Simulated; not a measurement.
# SrMn2As2: the cost of one run

Computed with an electronic-structure code (DFT PBE, scalar-relativistic, plane waves, PAW, unless a step's input says otherwise).

These runs use a low cutoff (300 eV) and a coarse mesh on purpose, to show what cheap settings give: their numbers aren't properties of the material.

## (1) The starting structure

It takes space group P-3m1 (No. 164, trigonal). The conventional cell has a = 4.229 Å, b = 4.229 Å, c = 7.308 Å, α = 90.00°, β = 90.00°, γ = 120.00°. Around Sr (site symmetry -3m) lie 6 As at 3.16 Å. Mn (site symmetry 3m) is surrounded by 4 As at 2.44 to 2.58 Å. As (site symmetry 3m) is surrounded by 4 Mn at 2.44 to 2.58 Å and 3 Sr at 3.16 Å.

Coordinates:

```
CELL_PARAMETERS angstrom
4.22858 0.00000 0.00000
-2.11429 3.66206 0.00000
0.00000 0.00000 14.61664
ATOMIC_POSITIONS crystal
Sr 0.00000 0.00000 0.00000
Mn 0.66667 0.33333 0.19521
Mn 0.33333 0.66667 0.30479
As 0.66667 0.33333 0.36247
As 0.33333 0.66667 0.13753
Sr 0.00000 0.00000 0.50000
Mn 0.66667 0.33333 0.69521
Mn 0.33333 0.66667 0.80479
As 0.66667 0.33333 0.86247
As 0.33333 0.66667 0.63753
```

Starting moments: Mn 3.95, -3.95 μB.

## (2) Bands and density of states at the final cell

File input.yaml:

```yaml
crystal:
  lattice:
    - [4.2285778512, 0.0, 0.0]
    - [-2.1142889256, 3.662055841, 0.0]
    - [0.0, 0.0, 14.6166378032]
  atoms:
    - { symbol: Sr, position: [0.0, 0.0, 0.0] }
    - { symbol: Mn, position: [0.6666666667, 0.3333333333, 0.1952104397], spin: 3.95 }
    - { symbol: Mn, position: [0.3333333333, 0.6666666667, 0.3047891826], spin: -3.95 }
    - { symbol: As, position: [0.6666666667, 0.3333333333, 0.3624654387] }
    - { symbol: As, position: [0.3333333333, 0.6666666667, 0.1375343439] }
    - { symbol: Sr, position: [0.0, 0.0, 0.5] }
    - { symbol: Mn, position: [0.6666666667, 0.3333333333, 0.6952108174], spin: -3.95 }
    - { symbol: Mn, position: [0.3333333333, 0.6666666667, 0.8047895603], spin: 3.95 }
    - { symbol: As, position: [0.6666666667, 0.3333333333, 0.8624656561] }
    - { symbol: As, position: [0.3333333333, 0.6666666667, 0.6375345613] }
basis:
  ecutwfc: 300
  ecutrho_ratio: 4
kpoints:
  mp_grid: { grid: [6, 6, 2] }
  band_path:
    path:
      - [[0.0, 0.0, 0.0], [0.5, 0.0, 0.0], [0.33333333, 0.33333333, 0.0], [0.0, 0.0, 0.0], [0.0, 0.0, 1.0], [0.5, 0.0, 1.0], [0.33333333, 0.33333333, 1.0], [0.0, 0.0, 1.0]]
      - [[0.5, 0.0, 1.0], [0.5, 0.0, 0.0]]
      - [[0.33333333, 0.33333333, 1.0], [0.33333333, 0.33333333, 0.0]]
    npoints: 10
hamiltonian:
  xc: pbe
scf:
  occupations: { method: gaussian, width: 0.05 }
  lower_state_search: "off"
  n_extra_bands: 48
output:
  forces: true
  stress: true
  eigenvalues: true
  populations: true
  dos: { projected: true, de: 0.02, nscf_kmesh: { grid: [9, 9, 3] } }
  bader: false
magnetization:
  spin_polarized: true
checkpoint:
  read: start.run
  write: ck
  compress: false
  write_wavefunctions: false
  write_every: 100000
```

start.run is the folder with the converged state of an earlier run on this cell.

Command:

```bash
dft run input.yaml --threads 1 --pin off --max-ram 2560MiB --backend cpu --events-out ev --progress --plain --runs-dir out
```

What time and memory should one allow on 1 thread of Intel Xeon Platinum 8488C (Sapphire Rapids), shared host?

About 2.1 min, with a peak of 1.6 GiB.
